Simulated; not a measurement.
# TaOs3: one candidate structure, part 2 of 3

Aim: relax TaOs3 from this start, A15 type (Pm-3n, No. 223), and see where it ends.

DFT PBE, scalar-relativistic, plane waves, PAW. The steps go on from the part before.

### 3 A loose first relaxation

File input.yaml:

```yaml
crystal:
  lattice:
    - [4.9636882252, 0.0, 0.0]
    - [0.0, 4.9636882252, 0.0]
    - [0.0, 0.0, 4.9636882252]
  atoms:
    - { symbol: Ta, position: [0.0, 0.0, 0.0] }
    - { symbol: Ta, position: [0.5, 0.5, 0.5] }
    - { symbol: Os, position: [0.0, 0.5, 0.25] }
    - { symbol: Os, position: [0.0, 0.5, 0.75] }
    - { symbol: Os, position: [0.25, 0.0, 0.5] }
    - { symbol: Os, position: [0.75, 0.0, 0.5] }
    - { symbol: Os, position: [0.5, 0.75, 0.0] }
    - { symbol: Os, position: [0.5, 0.25, 0.0] }
basis:
  ecutwfc: 420
kpoints:
  mp_grid: { grid: [4, 4, 4] }
hamiltonian:
  xc: pbe
scf:
  occupations: { method: gaussian, width: 0.1 }
  lower_state_search: "off"
output:
  forces: true
  stress: true
  eigenvalues: true
relax:
  adjacent_minimum: "off"
  f_tol: 0.04
  max_steps: 70
  cell: { stress_tol: 0.4 }
```

Run with:

```console
$ dft run input.yaml --threads 1 --pin off --max-ram 2560MiB --backend cpu --events-out ev --progress --plain --runs-dir out
```

Output:

```text
Warning: RAYON_NUM_THREADS=1 ignored (pool sized by the plan → 1); use --threads N
Engine: dft, x86_64-unknown-linux-gnu
Pseudopotentials: kind: paw
Pseudopotential: Ta, paw, valence charge 13, recommended cutoff 420 eV (normal), Ta.paw
Pseudopotential: Os, paw, valence charge 16, recommended cutoff 420 eV (normal), Os.paw
Functional definition: PBE
  parameter kappa = 0.804
  parameter beta = 0.06672455060314922
  exchange = pbe_x(kappa = kappa, mu = beta*pi^2/3)
  correlation = pbe_c(beta = beta)
Crystal: 8 atoms, lattice volume = 122.296 Å³
Basis set: ecut = 420 eV, 2373 PW (Γ), exchange–correlation on 72×72×72 points (8 copies of the dense FFT grid, shifted against one another)
Bands: 74, of which v1, the nominal top of the filled ones, is band 61 counted from 1 (60 counted from 0)
Symmetry: 48 space group operations
Space group: Pm-3n (ITA 223), of the structure as read, at distance tolerance 5.0e-5 Å
k-points: 10 of 64
Non-local potential: Ta, projectors of the file, l = 0: 3, l = 1: 2, l = 2: 2, l = 3: 1
Non-local potential: Os, projectors of the file, l = 0: 3, l = 1: 2, l = 2: 2, l = 3: 1
PAW form: soft (Blöchl's): semilocal exchange-correlation on the pseudo side does not see the compensation charge
PAW one-centre angular grid: Ta, 590 points (default); XC on 64 Gauss nodes
PAW one-centre angular grid: Os, 590 points (default); XC on 64 Gauss nodes
Initial density: superposition of atomic densities (neutral atoms: chi_scale 0, normalization atom), corrected by the library's trained network
Initial wavefunctions: pseudopotential atomic-orbital guess
Functional: x = pbe(κ = 0.804, μ = 0.2195149727645171), c = pbe(β = 0.06672455060314922)
SCF iter   1: F=—  HF=-88169.427274 eV  |F-HF|=—  |Δ(HF+E_count)|=         —  Δρ=1.24e-2  dr2=1.05e-1  ethr=1.77e-3  ⟨swp⟩=5.0  Hψ=2440  notcnv=0
preconditioner: auto → Kerker (q_TF=auto, 2.727 Å⁻¹)  [metal: Δε(μ)=0.012 eV  Ē_g=5.535 eV  σ=0.100 eV  W_gap=0.07  n_scr=32 (ndim 8)  ℏωp=25.6 eV  f_vac=0.000  D(μ)=12.67/eV (n_scr^D=170)]
SCF iter   2: F=—  HF=-88169.410933 eV  |F-HF|=—  |Δ(HF+E_count)|=   1.63e-2  Δρ=6.14e-3  dr2=2.79e-2  ethr=8.58e-5  ⟨swp⟩=1.3  Hψ=863  notcnv=0
SCF iter   3: F=—  HF=-88169.405785 eV  |F-HF|=—  |Δ(HF+E_count)|=   5.15e-3  Δρ=6.19e-4  dr2=2.71e-4  ethr=2.29e-5  ⟨swp⟩=2.0  Hψ=913  notcnv=0
SCF iter   4: F=—  HF=-88169.405789 eV  |F-HF|=—  |Δ(HF+E_count)|=   3.48e-6  Δρ=1.04e-4  dr2=1.45e-5  ethr=2.22e-7  ⟨swp⟩=2.1  Hψ=1029  notcnv=0
SCF iter   5: F=—  HF=-88169.405737 eV  |F-HF|=—  |Δ(HF+E_count)|=   5.15e-5  Δρ=2.33e-5  dr2=3.61e-7  ethr=1.19e-8  ⟨swp⟩=2.0  Hψ=932  notcnv=0
SCF iter   6: F=-88169.405737 eV  HF=-88169.405737 eV  |F-HF|=4.06e-9  |Δ(HF+E_count)|=   1.82e-8  Δρ=5.33e-6  dr2=2.41e-8  ethr=8.20e-11  ⟨swp⟩=8.1  Hψ=2810  notcnv=0
SCF 1 converged in 6 iterations: F = -88169.405737 eV  dr2 = 2.41e-8
relax step   1: F+E_penalty+E_count = -88169.40573710 eV  Δ(F+E_penalty+E_count) = +0.000e0 eV  max|allowed force component| = 2.414e-17 eV/Å  Δτ_max = 0.0000 Å  P = +7.616 GPa  Ω = 122.296 Å³  (6 SCF iters, dr2 threshold 1.00e-7 eV, accepted)
Crystal: 8 atoms, lattice volume = 132.466 Å³
Basis set: ecut = 420 eV, 2553 PW (Γ), exchange–correlation on 72×72×72 points (8 copies of the dense FFT grid, shifted against one another)
Initial density: handed on by an earlier stage of this run
Initial wavefunctions: those handed on with the density
iter 1 solved again at ethr=4.15e-4 eV; its pass at ethr=3.10e-3 eV (dr2=5.06e-1 eV) is discarded
SCF iter   1: F=—  HF=-88169.174026 eV  |F-HF|=—  |Δ(HF+E_count)|=         —  Δρ=1.28e-2  dr2=4.97e-1  ethr=4.15e-4  ⟨swp⟩=1.0  Hψ=2958  notcnv=0
preconditioner: auto → Kerker (q_TF=auto, 2.691 Å⁻¹)  [metal: Δε(μ)=0.007 eV  Ē_g=5.059 eV  σ=0.100 eV  W_gap=0.04  n_scr=32 (ndim 8)  ℏωp=24.6 eV  f_vac=0.000  D(μ)=15.38/eV (n_scr^D=202)]
SCF iter   2: F=—  HF=-88169.121616 eV  |F-HF|=—  |Δ(HF+E_count)|=   5.24e-2  Δρ=6.50e-3  dr2=1.36e-1  ethr=4.07e-4  ⟨swp⟩=1.1  Hψ=741  notcnv=0
SCF iter   3: F=—  HF=-88169.101757 eV  |F-HF|=—  |Δ(HF+E_count)|=   1.99e-2  Δρ=6.48e-4  dr2=6.77e-4  ethr=1.12e-4  ⟨swp⟩=2.0  Hψ=914  notcnv=0
SCF iter   4: F=—  HF=-88169.101745 eV  |F-HF|=—  |Δ(HF+E_count)|=   1.16e-5  Δρ=8.90e-5  dr2=6.27e-6  ethr=5.55e-7  ⟨swp⟩=2.0  Hψ=1034  notcnv=0
iter 5 did not close the SCF: its close was put off for the readings that it lacked (scf_convergence_deferred on its scf_iter line)
SCF iter   5: F=-88169.101746 eV  HF=-88169.101746 eV  |F-HF|=1.41e-7  |Δ(HF+E_count)|=   5.39e-7  Δρ=1.74e-5  dr2=3.85e-7  ethr=5.14e-9  ⟨swp⟩=2.4  Hψ=1083  notcnv=0
SCF iter   6: F=-88169.101746 eV  HF=-88169.101746 eV  |F-HF|=1.31e-9  |Δ(HF+E_count)|=   4.56e-8  Δρ=3.24e-6  dr2=9.10e-9  ethr=3.16e-10  ⟨swp⟩=3.0  Hψ=2639  notcnv=0
SCF 2 converged in 6 iterations: F = -88169.101746 eV  dr2 = 9.10e-9
relax step   2: F+E_penalty+E_count = -88169.10174589 eV  Δ(F+E_penalty+E_count) = +3.040e-1 eV  max|allowed force component| = 3.889e-17 eV/Å  Δτ_max = 0.0000 Å  P = -15.318 GPa  Ω = 132.466 Å³  energy of the carried Pulay correction = -4.838e-3 eV  (6 SCF iters, dr2 threshold 8.00e-7 eV, rejected (line search))
Crystal: 8 atoms, lattice volume = 125.496 Å³
Basis set: ecut = 420 eV, 2469 PW (Γ), exchange–correlation on 72×72×72 points (8 copies of the dense FFT grid, shifted against one another)
iter 1 solved again at ethr=1.54e-4 eV; its pass at ethr=3.10e-3 eV (dr2=1.88e-1 eV) is discarded
SCF iter   1: F=—  HF=-88169.498881 eV  |F-HF|=—  |Δ(HF+E_count)|=         —  Δρ=8.16e-3  dr2=1.86e-1  ethr=1.54e-4  ⟨swp⟩=1.1  Hψ=2959  notcnv=0
preconditioner: auto → Kerker (q_TF=auto, 2.715 Å⁻¹)  [metal: Δε(μ)=0.019 eV  Ē_g=5.351 eV  σ=0.100 eV  W_gap=0.11  n_scr=32 (ndim 8)  ℏωp=25.2 eV  f_vac=0.000  D(μ)=13.26/eV (n_scr^D=178)]
SCF iter   2: F=—  HF=-88169.478899 eV  |F-HF|=—  |Δ(HF+E_count)|=   2.00e-2  Δρ=4.22e-3  dr2=5.20e-2  ethr=1.52e-4  ⟨swp⟩=1.0  Hψ=740  notcnv=0
SCF iter   3: F=—  HF=-88169.470894 eV  |F-HF|=—  |Δ(HF+E_count)|=   8.00e-3  Δρ=4.59e-4  dr2=3.84e-4  ethr=4.27e-5  ⟨swp⟩=2.0  Hψ=910  notcnv=0
SCF iter   4: F=—  HF=-88169.470853 eV  |F-HF|=—  |Δ(HF+E_count)|=   4.20e-5  Δρ=5.77e-5  dr2=1.64e-6  ethr=3.15e-7  ⟨swp⟩=2.0  Hψ=1032  notcnv=0
SCF iter   5: F=—  HF=-88169.470805 eV  |F-HF|=—  |Δ(HF+E_count)|=   4.74e-5  Δρ=1.13e-5  dr2=1.66e-7  ethr=1.34e-9  ⟨swp⟩=2.2  Hψ=1240  notcnv=0
SCF iter   6: F=-88169.470805 eV  HF=-88169.470805 eV  |F-HF|=8.73e-11  |Δ(HF+E_count)|=   3.25e-8  Δρ=2.06e-6  dr2=3.24e-9  ethr=4.20e-12  ⟨swp⟩=4.3  Hψ=3105  notcnv=0
SCF 3 converged in 6 iterations: F = -88169.470805 eV  dr2 = 3.24e-9
relax step   3: F+E_penalty+E_count = -88169.47080505 eV  Δ(F+E_penalty+E_count) = -6.507e-2 eV  max|allowed force component| = 1.132e-16 eV/Å  Δτ_max = 0.0000 Å  P = -0.744 GPa  Ω = 125.496 Å³  energy of the carried Pulay correction = -1.565e-3 eV  (6 SCF iters, accepted)
Crystal: 8 atoms, lattice volume = 125.195 Å³
iter 1 solved again at ethr=3.05e-7 eV; its pass at ethr=3.10e-3 eV (dr2=3.73e-4 eV) is discarded
SCF iter   1: F=—  HF=-88169.471772 eV  |F-HF|=—  |Δ(HF+E_count)|=         —  Δρ=3.66e-4  dr2=3.76e-4  ethr=3.05e-7  ⟨swp⟩=2.9  Hψ=2898  notcnv=0
preconditioner: auto → Kerker (q_TF=auto, 2.717 Å⁻¹)  [metal: Δε(μ)=0.013 eV  Ē_g=5.385 eV  σ=0.100 eV  W_gap=0.07  n_scr=32 (ndim 8)  ℏωp=25.3 eV  f_vac=0.000  D(μ)=13.68/eV (n_scr^D=178)]
SCF iter   2: F=—  HF=-88169.471676 eV  |F-HF|=—  |Δ(HF+E_count)|=   9.61e-5  Δρ=1.86e-4  dr2=1.02e-4  ethr=3.05e-7  ⟨swp⟩=1.1  Hψ=742  notcnv=0
SCF iter   3: F=—  HF=-88169.471659 eV  |F-HF|=—  |Δ(HF+E_count)|=   1.69e-5  Δρ=2.37e-5  dr2=1.48e-6  ethr=8.38e-8  ⟨swp⟩=2.0  Hψ=901  notcnv=0
iter 4 did not close the SCF: its close was put off for the readings that it lacked (scf_convergence_deferred on its scf_iter line)
SCF iter   4: F=-88169.471658 eV  HF=-88169.471658 eV  |F-HF|=4.79e-9  |Δ(HF+E_count)|=   3.18e-7  Δρ=3.75e-6  dr2=1.19e-8  ethr=1.21e-9  ⟨swp⟩=2.0  Hψ=998  notcnv=0
iter 5 did not close the SCF: its close was put off for the readings that it lacked (scf_convergence_deferred on its scf_iter line)
SCF iter   5: F=-88169.471658 eV  HF=-88169.471658 eV  |F-HF|=1.31e-10  |Δ(HF+E_count)|=  1.46e-11  Δρ=4.78e-7  dr2=2.80e-10  ethr=9.73e-12  ⟨swp⟩=2.0  Hψ=1031  notcnv=0
SCF iter   6: F=-88169.471658 eV  HF=-88169.471658 eV  |F-HF|=0.00e0  |Δ(HF+E_count)|=  5.82e-11  Δρ=7.83e-8  dr2=5.33e-12  ethr=1.00e-12  ⟨swp⟩=1.1  Hψ=1550  notcnv=0
SCF 4 converged in 6 iterations: F = -88169.471658 eV  dr2 = 5.33e-12
relax step   4: F+E_penalty+E_count = -88169.47165827 eV  Δ(F+E_penalty+E_count) = -8.532e-4 eV  max|allowed force component| = 5.566e-17 eV/Å  Δτ_max = 0.0000 Å  P = -0.007 GPa  Ω = 125.195 Å³  energy of the carried Pulay correction = -1.419e-3 eV  (6 SCF iters, dr2 threshold 8.00e-7 eV, accepted)
Initial wavefunctions: pseudopotential atomic-orbital guess (no wavefunctions were taken with the density)
iter 1 solved again at ethr=6.40e-8 eV; its pass at ethr=3.10e-3 eV (dr2=7.81e-5 eV) is discarded
SCF iter   1: F=—  HF=-88169.473136 eV  |F-HF|=—  |Δ(HF+E_count)|=         —  Δρ=1.69e-4  dr2=1.46e-6  ethr=6.40e-8  ⟨swp⟩=3.7  Hψ=4113  notcnv=0
preconditioner: auto → Kerker (q_TF=auto, 2.717 Å⁻¹)  [metal: Δε(μ)=0.013 eV  Ē_g=5.386 eV  σ=0.100 eV  W_gap=0.07  n_scr=32 (ndim 8)  ℏωp=25.3 eV  f_vac=0.000  D(μ)=13.71/eV (n_scr^D=178)]
SCF iter   2: F=—  HF=-88169.473104 eV  |F-HF|=—  |Δ(HF+E_count)|=   3.27e-5  Δρ=8.65e-5  dr2=3.85e-7  ethr=1.20e-9  ⟨swp⟩=2.2  Hψ=999  notcnv=0
iter 3 did not close the SCF: its close was put off for the readings that it lacked (scf_convergence_deferred on its scf_iter line)
SCF iter   3: F=-88169.473117 eV  HF=-88169.473117 eV  |F-HF|=7.28e-11  |Δ(HF+E_count)|=   1.35e-5  Δρ=1.38e-6  dr2=8.25e-10  ethr=3.15e-10  ⟨swp⟩=3.0  Hψ=1327  notcnv=0
iter 4 did not close the SCF: its close was put off for the readings that it lacked (scf_convergence_deferred on its scf_iter line)
SCF iter   4: F=-88169.473117 eV  HF=-88169.473117 eV  |F-HF|=7.28e-11  |Δ(HF+E_count)|=  1.46e-11  Δρ=4.74e-7  dr2=1.12e-10  ethr=1.00e-12  ⟨swp⟩=2.7  Hψ=1232  notcnv=0
iter 5 did not close the SCF: its close was put off for the readings that it lacked (scf_convergence_deferred on its scf_iter line)
SCF iter   5: F=-88169.473117 eV  HF=-88169.473117 eV  |F-HF|=2.91e-11  |Δ(HF+E_count)|=  1.16e-10  Δρ=4.28e-8  dr2=1.23e-12  ethr=1.00e-12  ⟨swp⟩=1.0  Hψ=740  notcnv=0
iter 6 did not close the SCF: its close was put off for the readings that it lacked (scf_convergence_deferred on its scf_iter line)
SCF iter   6: F=-88169.473117 eV  HF=-88169.473117 eV  |F-HF|=2.91e-11  |Δ(HF+E_count)|=  1.46e-11  Δρ=6.79e-9  dr2=3.83e-14  ethr=1.00e-12  ⟨swp⟩=1.0  Hψ=740  notcnv=0
SCF iter   7: F=-88169.473117 eV  HF=-88169.473117 eV  |F-HF|=1.46e-11  |Δ(HF+E_count)|=  1.46e-11  Δρ=1.15e-9  dr2=1.63e-15  ethr=1.00e-12  ⟨swp⟩=1.0  Hψ=1520  notcnv=0
SCF 5 converged in 7 iterations: F = -88169.473117 eV  dr2 = 1.63e-15
relax step   5: F+E_penalty+E_count = -88169.47311720 eV  Δ(F+E_penalty+E_count) = -1.459e-3 eV  max|allowed force component| = 3.946e-17 eV/Å  Δτ_max = 0.0000 Å  P = -0.015 GPa  Ω = 125.195 Å³  stress off target by 1.49e-2 GPa  SCF on the basis re-selected at this cell (its energy is not comparable with the rows above)  (7 SCF iters)
basis re-selected at this cell: Δ(F+E_penalty+E_count) = -1.459e-3 eV, ΔP = -0.008 GPa vs the last step (what re-selecting the basis moved, of the pressure what is left beyond the Pulay correction that the steps carried, after the strain that the cell walked since its last selection, with what the two solves' SCF thresholds leave and, on support functions, any second-order correction that the steps lacked; it is no measure of the basis error at this ecutwfc). This SCF's stress stands 1.49e-2 GPa from its target on what of the cell is left free (relax.cell.stress_tol is 4.00e-1 GPa) and its largest allowed force component is 3.95e-17 eV/Å (relax.f_tol is 4.00e-2 eV/Å): within both
SCF converged after 7 iterations
Free energy (F): -88169.473117 eV
Harris-Foulkes:  -88169.473117 eV  (|F-HF|=1.46e-11)
Internal energy: -88169.404592 eV  (E = F + TS)
E sigma→0 (E₀):  -88169.438854 eV
Entropy (-TS):   -0.068525 eV (-8.566 meV/atom)
Fermi energy:    22.753877 eV
--- Per-component energies (eV) ---
  E_band       = -790.388897
  E_kinetic    = 4104.518128
  E_local      = -6484.717627  (includes V_loc(G=0)·N_el)
  E_nonlocal   = 17.433824
  E_hartree    = 2582.828509
  E_xc         = -2035.198315
  E_vxc        = -2109.528165  (∫ρ·V_xc dr)
  E_paw        = -70864.497627  (= ΣΔE_a)
  E_vpaw       = -1483.751895  (= ΣTr[D̂ρ^β])
  E_aug_tail   = -0.000178  (compensation charges beyond the density's cutoff)
  E_ewald      = -15489.771307
  E_smearing   = -0.068525  (= −TS)
  E_closure    = 0.000000  (closes the sum)
  Σ components = -88169.473117   (vs F -88169.473117, Δ=0.00e0)
--- Forces (eV/Å), atoms counted from 1 ---
  atom   1  Ta     0.00000000     0.00000000     0.00000000
  atom   2  Ta    -0.00000000     0.00000000    -0.00000000
  atom   3  Os    -0.00000000     0.00000000     0.00000000
  atom   4  Os     0.00000000    -0.00000000    -0.00000000
  atom   5  Os    -0.00000000     0.00000000     0.00000000
  atom   6  Os    -0.00000000    -0.00000000    -0.00000000
  atom   7  Os    -0.00000000     0.00000000     0.00000000
  atom   8  Os     0.00000000     0.00000000    -0.00000000
  max |Σ_I F_I| component: 7.29e-17 eV/Å
--- Stress (GPa, compression-positive) ---
       -0.014858      -0.000000      -0.000000
       -0.000000      -0.014858       0.000000
       -0.000000       0.000000      -0.014858
  P = ⅓ Tr σ = -0.0149 GPa (-0.149 kbar)
--- Band table (eV; the first three rows and the last of 10) ---
  k-point 0: bands = ["-63.5481", "-63.5307", "-63.5307", "-63.4453", "-63.4453", "-63.4453", "-44.9601", "-44.9597", "-23.6213", "-23.6213", "-23.5381", "-23.0758", "-23.0758", "-23.0758", "-22.8753", "-22.8753", "-22.8753", "-22.8656", "-22.8656", "-22.8656", "-22.8080", "-22.8080", "-22.8080", "-22.4109", "-22.4109", "-22.4109", "-11.5206", "-11.5206", "-11.5206", "-11.5200", "-11.5200", "-11.5200", "12.8661", "15.8711", "15.8711", "17.2748", "17.2748", "17.2748", "17.4163", "17.4842", "18.6013", "18.6013", "18.6013", "18.7049", "18.7678", "18.7678", "18.7678", "19.4857", "19.4857", "19.8914", "19.8914", "19.8914", "20.6079", "20.6079", "22.2095", "22.2095", "22.2095", "22.3856", "22.3856", "22.3856", "22.8863", "22.8863", "22.8863", "23.2414", "23.2414", "24.5126", "24.5126", "24.8031", "24.8031", "24.8031", "26.1063", "26.1063", "26.1063", "26.6176"]
  k-point 1: bands = ["-63.5434", "-63.5325", "-63.5204", "-63.4586", "-63.4453", "-63.4453", "-44.9601", "-44.9598", "-23.6164", "-23.5859", "-23.4208", "-23.0700", "-23.0700", "-23.0409", "-22.9027", "-22.9027", "-22.8997", "-22.8572", "-22.8354", "-22.8354", "-22.8171", "-22.8171", "-22.8165", "-22.5931", "-22.4111", "-22.4111", "-11.5279", "-11.5268", "-11.5205", "-11.5205", "-11.5169", "-11.5169", "13.4221", "15.6792", "16.3470", "16.5545", "17.3856", "17.3856", "17.6641", "18.0281", "18.0924", "18.1153", "18.1153", "18.6285", "18.6925", "18.9367", "18.9367", "19.1261", "19.8966", "19.9762", "20.4600", "20.4600", "20.7775", "21.1401", "21.3430", "21.3430", "21.5552", "22.4302", "22.4302", "22.6082", "22.6208", "22.9262", "23.2702", "23.2702", "23.3736", "24.2507", "24.5152", "24.6755", "24.6755", "25.1636", "25.6426", "25.6821", "25.6821", "26.0194"]
  k-point 2: bands = ["-63.5372", "-63.5372", "-63.4903", "-63.4903", "-63.4453", "-63.4453", "-44.9601", "-44.9601", "-23.6012", "-23.6012", "-23.0646", "-23.0646", "-23.0220", "-23.0220", "-22.9622", "-22.9622", "-22.9110", "-22.9110", "-22.8379", "-22.8379", "-22.8369", "-22.8369", "-22.8122", "-22.8122", "-22.4113", "-22.4113", "-11.5344", "-11.5344", "-11.5206", "-11.5206", "-11.5135", "-11.5135", "14.7681", "14.7681", "16.2922", "16.2922", "17.5510", "17.5510", "17.7064", "17.7064", "17.7528", "17.7528", "18.6691", "18.6691", "19.1027", "19.1027", "19.2401", "19.2401", "20.1755", "20.1755", "20.5411", "20.5411", "20.6230", "20.6230", "21.6077", "21.6077", "21.7295", "21.7295", "21.9918", "21.9918", "22.5282", "22.5282", "23.1534", "23.1534", "23.6637", "23.6637", "23.6689", "23.6689", "25.6622", "25.6622", "25.6927", "25.6927", "27.1882", "27.1882"]
  k-point 9: bands = ["-63.4910", "-63.4910", "-63.4910", "-63.4910", "-63.4910", "-63.4910", "-44.9605", "-44.9605", "-23.0474", "-23.0474", "-23.0474", "-23.0474", "-23.0474", "-23.0474", "-23.0168", "-23.0168", "-22.8790", "-22.8790", "-22.8790", "-22.8790", "-22.8790", "-22.8790", "-22.8476", "-22.8476", "-22.8476", "-22.8476", "-11.5272", "-11.5272", "-11.5272", "-11.5272", "-11.5272", "-11.5272", "16.9324", "16.9324", "16.9324", "16.9324", "16.9324", "16.9324", "17.7214", "17.7214", "18.6968", "18.6968", "18.6968", "18.6968", "19.1117", "19.1117", "19.1117", "19.1117", "19.1117", "19.1117", "19.9374", "19.9374", "19.9374", "19.9374", "19.9374", "19.9374", "22.2063", "22.2063", "22.2063", "22.2063", "22.2063", "22.2063", "23.8412", "23.8412", "23.8412", "23.8412", "23.8412", "23.8412", "24.8363", "24.8363", "26.3654", "26.3654", "26.3654", "26.3654"]
--- Relaxed structure (4 steps of the walk, 3 accepted, 1 SCFs on fresh bases) ---
  F+E_penalty+E_count = -88169.47311720 eV   max|allowed force component| = 3.946e-17 eV/Å   (the final SCF, on the basis selected at the relaxed cell)
  cell:  # Å, volume = 125.1946 Å³
    - [5.002593358776899, -1.4444474582904269e-34, -1.1234591342258874e-34]
    - [1.1234591342258874e-34, 5.002593358776899, 0.0]
    - [-1.1234591342258874e-34, 0.0, 5.002593358776899]
  atoms:
    - { symbol: Ta, position: [-4.104858018843843e-36, 1.919810519582351e-36, -1.2125119071046425e-36] }
    - { symbol: Ta, position: [0.49999999999999994, 0.49999999999999994, 0.49999999999999994] }
    - { symbol: Os, position: [1.65457353990321e-36, 0.49999999999999994, 0.24999999999999997] }
    - { symbol: Os, position: [1.65457353990321e-36, 0.49999999999999994, 0.7499999999999999] }
    - { symbol: Os, position: [0.24999999999999997, -2.4351280801018237e-35, 0.49999999999999994] }
    - { symbol: Os, position: [0.7499999999999999, 1.5156398838808052e-36, 0.49999999999999994] }
    - { symbol: Os, position: [0.49999999999999994, 0.7499999999999999, 2.425023814209286e-36] }
    - { symbol: Os, position: [0.49999999999999994, 0.24999999999999997, 2.425023814209286e-36] }
```

It took 19 s on 1 thread of Intel Xeon 6975P-C (Granite Rapids), shared host; peak memory 0.45 GiB.

Step by step:

| step | E - E(step 1) (eV/cell) | largest force component (eV/Å) | pressure (GPa) | volume (Å³) |
| --- | --- | --- | --- | --- |
| 1 | 0.0000 | 0.0000 | 7.62 | 122.30 |
| 2 | 0.3040 | 0.0000 | -15.32 | 132.47 |
| 3 | -0.0651 | 0.0000 | -0.74 | 125.50 |
| 4 | -0.0659 | 0.0000 | -0.01 | 125.19 |
| 5 | -0.0674 | 0.0000 | -0.01 | 125.19 |

Step 1 is the start. Step 5 repeats the geometry before it on a plane-wave basis chosen anew for that cell, so its energy need not be comparable with the rows above. Step 2 was tried and not accepted.

|  | before | after | change |
| --- | --- | --- | --- |
| a (Å) | 4.964 | 5.003 | +0.8 % |
| b (Å) | 4.964 | 5.003 | +0.8 % |
| c (Å) | 4.964 | 5.003 | +0.8 % |
| volume (Å³/atom) | 15.29 | 15.65 | +2.4 % |
| shortest distance (Å) | 2.482 | 2.501 | +0.8 % |
| space group (0.01 Å) | Pm-3n | Pm-3n | same |

The run keeps the 48 symmetry operations of the start, so it could not have lowered the symmetry.

(Part 2 of 3 ends here.)
